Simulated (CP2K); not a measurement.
# Cu2 (SMILES [Cu][Cu]): a chain of runs

Aim: energy and forces (r2SCAN/pcseg-1), then energy and gradient (r2SCAN/pcseg-1), then energy and gradient (r2SCAN/pcseg-1), then energy and forces (r2SCAN/pcseg-1), then energy and gradient (r2SCAN/pcseg-1), then energy and gradient (r2SCAN/pcseg-1) of Cu2. The setting varied is the ngrids. 

Program for the calculation: CP2K 2026.2.

## 1. Starting point

Cu2 has 2 atoms, charge 0, and is taken as a singlet. As SMILES, `[Cu][Cu]`. The bond length is the measured one.

Bond lengths: Cu1–Cu2 2.220 Å.

## 2. Energy and gradient at r2SCAN/pcseg-1 (ngrids 1) (run 1)

run.inp reads:

```
&GLOBAL
  PROJECT_NAME run
  RUN_TYPE ENERGY_FORCE
  PRINT_LEVEL MEDIUM
&END GLOBAL
&FORCE_EVAL
  METHOD Quickstep
  &DFT
    BASIS_SET_FILE_NAME ./pcseg_1.basis
    POTENTIAL_FILE_NAME POTENTIAL
    &QS
      METHOD GAPW
      EPS_DEFAULT 1.0E-10
    &END QS
    &MGRID
      CUTOFF 280
      REL_CUTOFF 50
      NGRIDS 1
    &END MGRID
    &POISSON
      PERIODIC NONE
      POISSON_SOLVER MULTIPOLE
    &END POISSON
    &SCF
      SCF_GUESS ATOMIC
      EPS_SCF 1.0E-06
      MAX_SCF 40
      &OT
        MINIMIZER CG
        PRECONDITIONER FULL_ALL
      &END OT
      &OUTER_SCF
        EPS_SCF 1.0E-06
        MAX_SCF 8
      &END OUTER_SCF
    &END SCF
    &XC
      &XC_FUNCTIONAL
        &MGGA_X_R2SCAN
        &END MGGA_X_R2SCAN
        &MGGA_C_R2SCAN
        &END MGGA_C_R2SCAN
      &END XC_FUNCTIONAL
    &END XC
    &PRINT
      &MOMENTS
        PERIODIC F
        REFERENCE COM
        MAX_MOMENT 1
      &END MOMENTS
      &MO_CUBES
        NLUMO 1
        NHOMO -1
        WRITE_CUBE F
      &END MO_CUBES
      &HIRSHFELD OFF
      &END HIRSHFELD
    &END PRINT
  &END DFT
  &SUBSYS
    &CELL
      ABC 7 7 9.2
      PERIODIC NONE
    &END CELL
    &COORD
      Cu     0.000000     0.000000     0.000000
      Cu     0.000000     0.000000     2.219700
    &END COORD
    &TOPOLOGY
      &CENTER_COORDINATES
      &END CENTER_COORDINATES
    &END TOPOLOGY
    &KIND Cu
      BASIS_SET pcseg-1
      POTENTIAL ALL
    &END KIND
  &END SUBSYS
  &PRINT
    &FORCES ON
    &END FORCES
  &END PRINT
&END FORCE_EVAL
```

Command:

```bash
$ OMP_NUM_THREADS=1 cp2k.psmp -i run.inp -o run.out
```

Output:

```text
CP2K| version string:                                       CP2K version 2026.2
[...]
 GLOBAL| Method name                                                        CP2K
[...]
 GLOBAL| Run type                                                   ENERGY_FORCE
[...]
 DFT| Spin restricted Kohn-Sham (RKS) calculation                            RKS
 DFT| Multiplicity                                                             1
[...]
 DFT| Charge                                                                   0
[...]
 FUNCTIONAL| MGGA_X_R2SCAN:
[...]
 FUNCTIONAL| MGGA_C_R2SCAN:
[...]
 QS| Method:                                                                GAPW
[...]
 QS| Density cutoff [a.u.]:                                                140.0
[...]
 QS| Relative density cutoff [a.u.]:                                        25.0
[...]
                             - Atoms:                                          2
[...]
                             - Spherical basis functions:                     62
[...]
 Number of electrons:                                                         58
[...]
     1 OT CG       0.15E+00    0.5     0.30220783     -3260.8254088485 -3.26E+03
[...]
    38 OT CG       0.30E-01    0.6     0.00000079     -3280.6255438633 -5.44E-10
  *** SCF run converged in    38 steps ***
[...]
  Overlap energy of the core charge distribution:               0.00000438990272
  Self energy of the core charge distribution:               -895.25177313898689
  Core Hamiltonian energy:                                  -2602.25516668365708
  Hartree energy:                                             128.75292120505202
  Exchange-correlation energy:                                -24.27669667670524
[...]
                     Mulliken Population Analysis
 #  Atom  Element  Kind  Atomic population                           Net charge
       1     Cu       1         29.000000                             -0.000000
       2     Cu       1         29.000000                              0.000000
 # Total charge                             58.000000                 -0.000000
[...]
  Dipole moment [Debye]
    X= -0.1798810E-05 Y=  0.6089172E-05 Z= -0.5860812E-05  Total=      0.0000086
[...]
 HOMO - LUMO gap [eV] :    1.607527
[...]
 ENERGY| Total FORCE_EVAL ( QS ) energy [hartree]          -3280.625543863367056
 FORCES| Atomic forces [hartree/bohr]
 FORCES|   Atom     x               y               z               |f|
 FORCES|      1  3.92745130E-08 -6.73895661E-08  3.35597517E-03   3.35597517E-03
 FORCES|      2 -6.16061495E-08  4.53569562E-08 -3.35597351E-03   3.35597351E-03
 FORCES| Sum    -2.23316365E-08 -2.20326099E-08  1.65741670E-09
 FORCES| Total atomic force                                       3.14147245E-08
[...]
```

Wall time 80 s (1 thread of Intel Xeon 6975P-C (Granite Rapids), shared host); peak memory 0.4 GiB.

## 3. Energy and gradient at r2SCAN/pcseg-1 (ngrids 2) (run 2)

run.inp reads:

```
&GLOBAL
   PROJECT run
   RUN_TYPE ENERGY_FORCE
   PRINT_LEVEL MEDIUM
&END GLOBAL

&FORCE_EVAL
   METHOD QS
   &DFT
      BASIS_SET_FILE_NAME ./pcseg_1.basis
      POTENTIAL_FILE_NAME POTENTIAL
      &QS
         METHOD GAPW
         EPS_DEFAULT 1.0E-10
      &END QS
      # plane-wave cutoff in Ry
      &MGRID
         CUTOFF 280
         REL_CUTOFF 50
         NGRIDS 2
      &END MGRID
      &POISSON
         PERIODIC NONE
         POISSON_SOLVER MULTIPOLE
      &END POISSON
      &SCF
         SCF_GUESS ATOMIC
         EPS_SCF 1.0E-06
         MAX_SCF 40
         &OT
            MINIMIZER CG
            PRECONDITIONER FULL_ALL
         &END OT
         &OUTER_SCF
            EPS_SCF 1.0E-06
            MAX_SCF 8
         &END OUTER_SCF
      &END SCF
      # exchange and correlation
      &XC
         &XC_FUNCTIONAL
            &MGGA_X_R2SCAN
            &END MGGA_X_R2SCAN
            &MGGA_C_R2SCAN
            &END MGGA_C_R2SCAN
         &END XC_FUNCTIONAL
      &END XC
      # extra output
      &PRINT
         &MOMENTS
            PERIODIC F
            REFERENCE COM
            MAX_MOMENT 1
         &END MOMENTS
         &MO_CUBES
            NLUMO 1
            NHOMO -1
            WRITE_CUBE F
         &END MO_CUBES
         &HIRSHFELD OFF
         &END HIRSHFELD
      &END PRINT
   &END DFT
   &SUBSYS
      # box in angstrom
      &CELL
         ABC 7 7 9.2
         PERIODIC NONE
      &END CELL
      &COORD
         Cu     0.000000     0.000000     0.000000
         Cu     0.000000     0.000000     2.219700
      &END COORD
      &TOPOLOGY
         &CENTER_COORDINATES
         &END CENTER_COORDINATES
      &END TOPOLOGY
      &KIND Cu
         BASIS_SET pcseg-1
         POTENTIAL ALL
      &END KIND
   &END SUBSYS
   &PRINT
      &FORCES ON
      &END FORCES
   &END PRINT
&END FORCE_EVAL
```

Command:

```bash
$ OMP_NUM_THREADS=1 cp2k.psmp -i run.inp -o run.out
```

Output:

```text
CP2K| version string:                                       CP2K version 2026.2
[...]
 GLOBAL| Method name                                                        CP2K
[...]
 GLOBAL| Run type                                                   ENERGY_FORCE
[...]
 DFT| Spin restricted Kohn-Sham (RKS) calculation                            RKS
 DFT| Multiplicity                                                             1
[...]
 DFT| Charge                                                                   0
[...]
 FUNCTIONAL| MGGA_X_R2SCAN:
[...]
 FUNCTIONAL| MGGA_C_R2SCAN:
[...]
 QS| Method:                                                                GAPW
[...]
 QS| Density cutoff [a.u.]:                                                140.0
[...]
 QS| Relative density cutoff [a.u.]:                                        25.0
[...]
                             - Atoms:                                          2
[...]
                             - Spherical basis functions:                     62
[...]
 Number of electrons:                                                         58
[...]
     1 OT CG       0.15E+00    0.5     0.30220783     -3260.8254088394 -3.26E+03
[...]
    18 OT CG       0.61E-01    0.6     0.00000069     -3280.6255438575 -1.11E-09
  *** SCF run converged in    18 steps ***
[...]
  Overlap energy of the core charge distribution:               0.00000438990272
  Self energy of the core charge distribution:               -895.25177313898689
  Core Hamiltonian energy:                                  -2602.25518805042611
  Hartree energy:                                             128.75282992687400
  Exchange-correlation energy:                                -24.27670026076703
[...]
                     Mulliken Population Analysis
 #  Atom  Element  Kind  Atomic population                           Net charge
       1     Cu       1         29.000006                             -0.000006
       2     Cu       1         28.999994                              0.000006
 # Total charge                             58.000000                 -0.000000
[...]
  Dipole moment [Debye]
    X=  0.2056198E-05 Y= -0.8721399E-06 Z=  0.7399123E-04  Total=      0.0000740
[...]
 HOMO - LUMO gap [eV] :    1.607456
[...]
 ENERGY| Total FORCE_EVAL ( QS ) energy [hartree]          -3280.625543858452602
 FORCES| Atomic forces [hartree/bohr]
 FORCES|   Atom     x               y               z               |f|
 FORCES|      1 -6.97643446E-09 -1.82309239E-08  3.35567159E-03   3.35567159E-03
 FORCES|      2 -1.42283854E-08 -2.77612993E-09 -3.35567101E-03   3.35567101E-03
 FORCES| Sum    -2.12048198E-08 -2.10070538E-08  5.88091631E-10
 FORCES| Total atomic force                                       2.98544226E-08
[...]
```

Wall time 54 s (1 thread of Intel Xeon 6975P-C (Granite Rapids), shared host); peak memory 0.41 GiB.

Run 3 isn't shown in full; the table further down has it.

## 4. Energy and gradient at r2SCAN/pcseg-1 (ngrids 4) (run 4)

qs.inp reads:

```
&GLOBAL
   PROJECT_NAME qs
   RUN_TYPE ENERGY_FORCE
   PRINT_LEVEL MEDIUM
&END GLOBAL

&FORCE_EVAL
   METHOD QUICKSTEP
   &DFT
      BASIS_SET_FILE_NAME ./pcseg_1.basis
      POTENTIAL_FILE_NAME POTENTIAL
      # Quickstep
      &QS
         METHOD GAPW
         EPS_DEFAULT 1.0E-10
      &END QS
      # plane-wave cutoff in Ry
      &MGRID
         CUTOFF 280
         REL_CUTOFF 50
         NGRIDS 4
      &END MGRID
      &POISSON
         PERIODIC NONE
         POISSON_SOLVER MULTIPOLE
      &END POISSON
      &SCF
         SCF_GUESS ATOMIC
         EPS_SCF 1.0E-06
         MAX_SCF 40
         &OT
            MINIMIZER CG
            PRECONDITIONER FULL_ALL
         &END OT
         &OUTER_SCF
            EPS_SCF 1.0E-06
            MAX_SCF 8
         &END OUTER_SCF
      &END SCF
      # exchange and correlation
      &XC
         &XC_FUNCTIONAL
            &MGGA_X_R2SCAN
            &END MGGA_X_R2SCAN
            &MGGA_C_R2SCAN
            &END MGGA_C_R2SCAN
         &END XC_FUNCTIONAL
      &END XC
      &PRINT
         &MOMENTS
            PERIODIC F
            REFERENCE COM
            MAX_MOMENT 1
         &END MOMENTS
         &MO_CUBES
            NLUMO 1
            NHOMO -1
            WRITE_CUBE F
         &END MO_CUBES
         &HIRSHFELD OFF
         &END HIRSHFELD
      &END PRINT
   &END DFT
   &SUBSYS
      &CELL
         ABC 7 7 9.2
         PERIODIC NONE
      &END CELL
      &COORD
         Cu     0.000000     0.000000     0.000000
         Cu     0.000000     0.000000     2.219700
      &END COORD
      &TOPOLOGY
         &CENTER_COORDINATES
         &END CENTER_COORDINATES
      &END TOPOLOGY
      &KIND Cu
         BASIS_SET pcseg-1
         POTENTIAL ALL
      &END KIND
   &END SUBSYS
   # extra output
   &PRINT
      &FORCES ON
      &END FORCES
   &END PRINT
&END FORCE_EVAL
```

Command:

```bash
$ OMP_NUM_THREADS=1 cp2k.psmp -i qs.inp -o qs.out
```

Output:

```text
CP2K| version string:                                       CP2K version 2026.2
[...]
 GLOBAL| Method name                                                        CP2K
[...]
 GLOBAL| Run type                                                   ENERGY_FORCE
[...]
 DFT| Spin restricted Kohn-Sham (RKS) calculation                            RKS
 DFT| Multiplicity                                                             1
[...]
 DFT| Charge                                                                   0
[...]
 FUNCTIONAL| MGGA_X_R2SCAN:
[...]
 FUNCTIONAL| MGGA_C_R2SCAN:
[...]
 QS| Method:                                                                GAPW
[...]
 QS| Density cutoff [a.u.]:                                                140.0
[...]
 QS| Relative density cutoff [a.u.]:                                        25.0
[...]
                             - Atoms:                                          2
[...]
                             - Spherical basis functions:                     62
[...]
 Number of electrons:                                                         58
[...]
     1 OT CG       0.15E+00    0.5     0.30220783     -3260.8254099715 -3.26E+03
[...]
    11 OT CG       0.32E+00    0.5     0.00000070     -3280.6255452887 -2.34E-09
  *** SCF run converged in    11 steps ***
[...]
  Overlap energy of the core charge distribution:               0.00000438990272
  Self energy of the core charge distribution:               -895.25177313898689
  Core Hamiltonian energy:                                  -2602.25519548642023
  Hartree energy:                                             128.75282861954184
  Exchange-correlation energy:                                -24.27670081830253
[...]
                     Mulliken Population Analysis
 #  Atom  Element  Kind  Atomic population                           Net charge
       1     Cu       1         28.999996                              0.000004
       2     Cu       1         29.000004                             -0.000004
 # Total charge                             58.000000                 -0.000000
[...]
  Dipole moment [Debye]
    X=  0.8509252E-06 Y= -0.1198931E-06 Z= -0.6738714E-04  Total=      0.0000674
[...]
 HOMO - LUMO gap [eV] :    1.607464
[...]
 ENERGY| Total FORCE_EVAL ( QS ) energy [hartree]          -3280.625545287924069
 FORCES| Atomic forces [hartree/bohr]
 FORCES|   Atom     x               y               z               |f|
 FORCES|      1  3.69332349E-09 -9.13168712E-09  3.34974562E-03   3.34974562E-03
 FORCES|      2 -2.48852420E-08 -1.17972237E-08 -3.34974526E-03   3.34974526E-03
 FORCES| Sum    -2.11919185E-08 -2.09289108E-08  3.53698348E-10
 FORCES| Total atomic force                                       2.97866047E-08
[...]
```

It took 46 s on 1 thread of Intel Xeon 6975P-C (Granite Rapids), shared host; peak memory 0.41 GiB.

Run 5 isn't shown in full; the table further down has it.

## 5. Energy and gradient at r2SCAN/pcseg-1 (ngrids 6) (run 6)

qs.inp reads:

```
&FORCE_EVAL
  METHOD QS
  &DFT
    BASIS_SET_FILE_NAME ./pcseg_1.basis
    POTENTIAL_FILE_NAME POTENTIAL
    # Quickstep
    &QS
      METHOD GAPW
      EPS_DEFAULT 1.0E-10
    &END QS
    # plane-wave cutoff in Ry
    &MGRID
      CUTOFF 280
      REL_CUTOFF 50
      NGRIDS 6
    &END MGRID
    # isolated system
    &POISSON
      PERIODIC NONE
      POISSON_SOLVER MULTIPOLE
    &END POISSON
    &SCF
      SCF_GUESS ATOMIC
      EPS_SCF 1.0E-06
      MAX_SCF 40
      &OT
        MINIMIZER CG
        PRECONDITIONER FULL_ALL
      &END OT
      &OUTER_SCF
        EPS_SCF 1.0E-06
        MAX_SCF 8
      &END OUTER_SCF
    &END SCF
    &XC
      &XC_FUNCTIONAL
        &MGGA_X_R2SCAN
        &END MGGA_X_R2SCAN
        &MGGA_C_R2SCAN
        &END MGGA_C_R2SCAN
      &END XC_FUNCTIONAL
    &END XC
    # extra output
    &PRINT
      &MOMENTS
        PERIODIC F
        REFERENCE COM
        MAX_MOMENT 1
      &END MOMENTS
      &MO_CUBES
        NLUMO 1
        NHOMO -1
        WRITE_CUBE F
      &END MO_CUBES
      &HIRSHFELD OFF
      &END HIRSHFELD
    &END PRINT
  &END DFT
  &SUBSYS
    # box in angstrom
    &CELL
      ABC 7 7 9.2
      PERIODIC NONE
    &END CELL
    &COORD
      Cu     0.000000     0.000000     0.000000
      Cu     0.000000     0.000000     2.219700
    &END COORD
    &TOPOLOGY
      &CENTER_COORDINATES
      &END CENTER_COORDINATES
    &END TOPOLOGY
    &KIND Cu
      BASIS_SET pcseg-1
      POTENTIAL ALL
    &END KIND
  &END SUBSYS
  # extra output
  &PRINT
    &FORCES ON
    &END FORCES
  &END PRINT
&END FORCE_EVAL

&GLOBAL
  PROJECT qs
  RUN_TYPE ENERGY_FORCE
  PRINT_LEVEL MEDIUM
&END GLOBAL
```

Command:

```bash
$ OMP_NUM_THREADS=1 cp2k.psmp -i qs.inp -o qs.out
```

Output:

```text
CP2K| version string:                                       CP2K version 2026.2
[...]
 GLOBAL| Method name                                                        CP2K
[...]
 GLOBAL| Run type                                                   ENERGY_FORCE
[...]
 DFT| Spin restricted Kohn-Sham (RKS) calculation                            RKS
 DFT| Multiplicity                                                             1
[...]
 DFT| Charge                                                                   0
[...]
 FUNCTIONAL| MGGA_X_R2SCAN:
[...]
 FUNCTIONAL| MGGA_C_R2SCAN:
[...]
 QS| Method:                                                                GAPW
[...]
 QS| Density cutoff [a.u.]:                                                140.0
[...]
 QS| Relative density cutoff [a.u.]:                                        25.0
[...]
                             - Atoms:                                          2
[...]
                             - Spherical basis functions:                     62
[...]
 Number of electrons:                                                         58
[...]
     1 OT CG       0.15E+00    0.5     0.30220783     -3260.8254099715 -3.26E+03
[...]
    11 OT CG       0.32E+00    0.5     0.00000070     -3280.6255452887 -2.34E-09
  *** SCF run converged in    11 steps ***
[...]
  Overlap energy of the core charge distribution:               0.00000438990272
  Self energy of the core charge distribution:               -895.25177313898689
  Core Hamiltonian energy:                                  -2602.25519548642023
  Hartree energy:                                             128.75282861954184
  Exchange-correlation energy:                                -24.27670081830253
[...]
                     Mulliken Population Analysis
 #  Atom  Element  Kind  Atomic population                           Net charge
       1     Cu       1         28.999996                              0.000004
       2     Cu       1         29.000004                             -0.000004
 # Total charge                             58.000000                 -0.000000
[...]
  Dipole moment [Debye]
    X=  0.8509252E-06 Y= -0.1198931E-06 Z= -0.6738714E-04  Total=      0.0000674
[...]
 HOMO - LUMO gap [eV] :    1.607464
[...]
 ENERGY| Total FORCE_EVAL ( QS ) energy [hartree]          -3280.625545287924069
 FORCES| Atomic forces [hartree/bohr]
 FORCES|   Atom     x               y               z               |f|
 FORCES|      1  3.69332349E-09 -9.13168712E-09  3.34974562E-03   3.34974562E-03
 FORCES|      2 -2.48852420E-08 -1.17972237E-08 -3.34974526E-03   3.34974526E-03
 FORCES| Sum    -2.11919185E-08 -2.09289108E-08  3.53698348E-10
 FORCES| Total atomic force                                       2.97866047E-08
[...]
```

It took 46 s on 1 thread of Intel Xeon 6975P-C (Granite Rapids), shared host; peak memory 0.41 GiB.

## 6. The series

```csv
run,level,ngrids,energy (Eh),dipole moment (D),HOMO energy (eV),LUMO energy (eV),wall time
1,r2SCAN/pcseg-1 (ngrids 1),1,-3280.625544,0.00,-3.96,-2.35,80 s
2,r2SCAN/pcseg-1 (ngrids 2),2,-3280.625544,0.00,-3.96,-2.35,54 s
3,r2SCAN/pcseg-1 (ngrids 3),3,-3280.625545,0.00,-3.96,-2.35,44 s
4,r2SCAN/pcseg-1 (ngrids 4),4,-3280.625545,0.00,-3.96,-2.35,46 s
5,r2SCAN/pcseg-1 (ngrids 5),5,-3280.625545,0.00,-3.96,-2.35,47 s
6,r2SCAN/pcseg-1 (ngrids 6),6,-3280.625545,0.00,-3.96,-2.35,46 s
```

## 7. Results

| quantity | value |
| --- | --- |
| run 6, r2SCAN/pcseg-1: total energy | -3280.62555 Eh |
| run 6, r2SCAN/pcseg-1: dipole moment | 0.00 D |
| run 6, r2SCAN/pcseg-1: HOMO energy | -3.96 eV |
| run 6, r2SCAN/pcseg-1: LUMO energy | -2.35 eV |
| run 6, r2SCAN/pcseg-1: HOMO–LUMO gap | 1.61 eV |
| run 6, r2SCAN/pcseg-1: largest force on an atom | 0.172 eV/Å |

Of the runs within 0.1 mEh of the first, run 3 is fastest: 44 s against 80 s. The total energy agrees within 0.001 eV over the runs. All runs together took 5.3 min, the longest 80 s.
